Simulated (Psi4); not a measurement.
# Si2H4ClF (SMILES F[SiH]([SiH3])Cl): BHLYP/def2-SVP

Aim: the energy change on altering one bond length of Si2H4ClF at BHLYP/def2-SVP, from 2 runs. 

The calculation is run with Psi4 1.11.

1 further run of the same task is left out (set aside as unsound or not needed).

### Step 1. The system as given

Si2H4ClF: 8 atoms, total charge 0, spin state singlet. As SMILES, `F[SiH]([SiH3])Cl`. The shape is that of a PBE0-D4/def2-TZVP optimisation.

Bond lengths: F1–Si2 1.597 Å, Si2–Si3 2.339 Å, Si2–Cl4 2.049 Å, Si2–H5 1.481 Å, Si3–H6 1.487 Å, Si3–H7 1.486 Å, Si3–H8 1.485 Å. Some angles: F1–Si2–Si3 109.8°, F1–Si2–Cl4 107.9°, Si3–Si2–Cl4 109.0°, F1–Si2–H5 107.2°, Si3–Si2–H5 115.4°, Cl4–Si2–H5 107.3°, Si2–Si3–H6 110.0°, Si2–Si3–H7 108.3°, Si2–Si3–H8 109.2°, H6–Si3–H7 109.5°.

### Step 2. Energy and forces at BHLYP/def2-SVP

The input, calc.inp:

```
memory 1.6 GB

molecule {
  F     -1.329000     1.796800     0.161200
  Si    -0.382900     0.812800    -0.667700
  Si     0.539000    -0.793000     0.761300
  Cl    -1.534100    -0.130100    -2.075900
  H      0.596600     1.655400    -1.392300
  H      1.355700    -0.131100     1.812300
  H      1.403500    -1.693800    -0.044400
  H     -0.556600    -1.574100     1.389600
  symmetry c1
  no_reorient
  no_com
}

set globals {
  basis                def2-SVP
  puream               true
  e_convergence        1e-09
  d_convergence        1e-08
  scf_type             pk
  dft_radial_points    99
  dft_spherical_points 590
}

E, wfn = gradient("bhhlyp", return_wfn=True)
oeprop(wfn, "DIPOLE", "MAYER_INDICES", "MULLIKEN_CHARGES", title="BHHLYP")
print_variables()
```

Launch:

```
psi4 -i calc.inp -o calc.out -n 1
```

calc.out, cut to the lines that bear on the results:

```text
[...]
  Running in c1 symmetry.
[...]
  Nuclear repulsion =  276.204993495700592
[...]
  Multiplicity = 1
[...]
  Nalpha       = 29
  Nbeta        = 29
[...]
    Number of basis functions: 88
[...]
   @RKS iter   1: -1141.03405563212482   -4.68505e-01   4.04945e-03 ADIIS/DIIS
[...]
   @RKS iter  10: -1141.08534339156699   -9.54969e-12   5.49269e-09 DIIS
[...]
    Orbital Energies [Eh]
    ---------------------
    Doubly Occupied:
       1A   -102.767823     2A    -67.211806     3A    -67.140086
       4A    -25.305647     5A     -9.883914     6A     -7.539683
       7A     -7.535142     8A     -7.534850     9A     -5.684948
      10A     -5.623437    11A     -3.953851    12A     -3.952027
      13A     -3.949634    14A     -3.890014    15A     -3.889739
      16A     -3.889690    17A     -1.333651    18A     -0.945270
      19A     -0.666571    20A     -0.618192    21A     -0.551514
      22A     -0.546472    23A     -0.526892    24A     -0.448156
      25A     -0.427688    26A     -0.422559    27A     -0.412005
      28A     -0.396023    29A     -0.348384
[...]
  @RKS Final Energy: -1141.08534339156699
   => Energetics <=
    Nuclear Repulsion Energy =            276.2049934957005917
    One-Electron Energy =               -2129.5954100824615125
    Two-Electron Energy =                 754.5040424169433209
    DFT Exchange-Correlation Energy =     -42.1989692217494508
    Empirical Dispersion Energy =           0.0000000000000000
    VV10 Nonlocal Energy =                  0.0000000000000000
    Total Energy =                      -1141.0853433915669939
[...]
  -Total Gradient:
     Atom            X                  Y                   Z
    ------   -----------------  -----------------  -----------------
       1        0.007052805501    -0.006841042068    -0.006613924716
       2       -0.011641192496     0.002810241977     0.005820194149
       3       -0.000473357547     0.000738644925    -0.001126678539
       4        0.003096287869     0.002587660707     0.002955511868
       5        0.001371967647     0.001655812279    -0.002033845825
       6        0.000993302502     0.000954345448     0.001234982814
       7        0.001004486709    -0.000967002566    -0.001022202758
       8       -0.001419505976    -0.000938591258     0.000774059262
[...]
 Multipole Moments:
 ------------------------------------------------------------------------------------
     Multipole            Electronic (a.u.)      Nuclear  (a.u.)        Total (a.u.)
 ------------------------------------------------------------------------------------
 L = 1.  Multiply by 2.5417464519 to convert [e a0] to [Debye]
 Dipole X            :         63.0882313          -62.4669758            0.6212555
 Dipole Y            :        -23.8200552           23.6085375           -0.2115177
 Dipole Z            :         58.2975697          -58.1353456            0.1622241
 Magnitude           :                                                    0.6760287
[...]
  Mulliken Charges: (a.u.)
   Center  Symbol    Alpha    Beta     Spin     Total
       1     F     4.68628  4.68628  0.00000 -0.37256
       2    SI     6.62148  6.62148  0.00000  0.75704
       3    SI     6.87971  6.87971  0.00000  0.24059
       4    CL     8.63964  8.63964  0.00000 -0.27928
       5     H     0.55455  0.55455  0.00000 -0.10910
       6     H     0.54098  0.54098  0.00000 -0.08196
       7     H     0.54122  0.54122  0.00000 -0.08245
       8     H     0.53614  0.53614  0.00000 -0.07227
   Total alpha = 29.00000, Total beta = 29.00000, Total charge =  0.00000
[...]
```

Wall time 14 s (1 thread of AMD EPYC 9R45 (Zen 5), shared host); peak memory 0.74 GiB.

### Step 3. The distorted shape: the energy at BHLYP/def2-SVP

The input, job.py:

```python
import psi4

psi4.set_memory('1600 MB')
psi4.set_num_threads(1)
psi4.set_output_file('psi4.out', False)

molecule = psi4.geometry("""
0 1
F     -1.475946     1.670392     0.269905
Si    -0.529846     0.686392    -0.558995
Si     0.392054    -0.919408     0.870005
Cl    -1.681046    -0.256508    -1.967195
H      0.596600     1.655400    -1.392300
H      1.208754    -0.257508     1.921005
H      1.256554    -1.820208     0.064305
H     -0.703546    -1.700508     1.498305
symmetry c1
""")

psi4.set_options({
    'basis': 'def2-SVP',
    'puream': True,
    'e_convergence': 1e-09,
    'd_convergence': 1e-08,
    'scf_type': 'pk',
    'dft_radial_points': 99,
    'dft_spherical_points': 590,
})

result, w = psi4.energy('bhhlyp', molecule=molecule, return_wfn=True)
psi4.oeprop(w, 'WIBERG_LOWDIN_INDICES', 'DIPOLE', 'QUADRUPOLE')
print('E =', round(result, 9))
```

Launch:

```
python job.py
```

psi4.out, cut to the lines that bear on the results:

```text
[...]
  Running in c1 symmetry.
[...]
  Nuclear repulsion =  275.122489820201224
[...]
  Multiplicity = 1
[...]
  Nalpha       = 29
  Nbeta        = 29
[...]
    Number of basis functions: 88
[...]
   @RKS iter   1: -1141.01898842163928   -5.14984e-01   4.08078e-03 ADIIS/DIIS
[...]
   @RKS iter  10: -1141.07166536538534   -6.13909e-12   6.60959e-09 DIIS
[...]
  @RKS Final Energy: -1141.07166536538534
   => Energetics <=
    Nuclear Repulsion Energy =            275.1224898202012241
    One-Electron Energy =               -2127.2438059510932362
    Two-Electron Energy =                 753.2215674659449860
    DFT Exchange-Correlation Energy =     -42.1719167004382598
    Empirical Dispersion Energy =           0.0000000000000000
    VV10 Nonlocal Energy =                  0.0000000000000000
    Total Energy =                      -1141.0716653653851154
[...]
 Multipole Moments:
 ------------------------------------------------------------------------------------
     Multipole            Electronic (a.u.)      Nuclear  (a.u.)        Total (a.u.)
 ------------------------------------------------------------------------------------
 L = 1.  Multiply by 2.5417464519 to convert [e a0] to [Debye]
 Dipole X            :         -6.0952131            6.6383297            0.5431166
 Dipole Y            :          3.2551823           -3.5756193           -0.3204369
 Dipole Z            :         -4.1727657            4.4109033            0.2381376
 Magnitude           :                                                    0.6740660
 L = 2.  Multiply by 1.3450342976 to convert [e a0^2] to [Debye ang]
 Quadrupole XX       :       -206.9636451          172.2518709          -34.7117742
 Quadrupole XY       :         78.2419125          -77.6631998            0.5787128
[...]
```

The script printed:

```text
E = -1141.071665365
```

Wall time 11 s (1 thread of AMD EPYC 9R45 (Zen 5), shared host); peak memory 0.74 GiB.

### Step 4. Outcome

At BHLYP/def2-SVP:

```
                                                          quantity           value
                                         first shape: total energy  -1141.08534 Eh
                                        first shape: dipole moment          1.72 D
                                          first shape: HOMO energy        -9.48 eV
                                          first shape: LUMO energy         0.72 eV
                                        first shape: HOMO–LUMO gap        10.20 eV
                             first shape: largest force on an atom      0.685 eV/Å
                                     distorted shape: total energy  -1141.07167 Eh
                                    distorted shape: dipole moment          1.71 D
                                      distorted shape: HOMO energy        -9.40 eV
                                      distorted shape: LUMO energy         0.62 eV
                                    distorted shape: HOMO–LUMO gap        10.02 eV
energy change with the Si2–H5 bond stretched from 1.481 to 1.704 Å        0.372 eV
```

In words: With the Si2–H5 bond stretched from 1.481 to 1.704 Å the energy rises by 0.37 eV (8.6 kcal/mol). The first shape isn't relaxed at this level, so the change isn't measured from a minimum. The largest force (first shape) is 0.68 eV/Å: the shape isn't a stationary point for this species at this level.
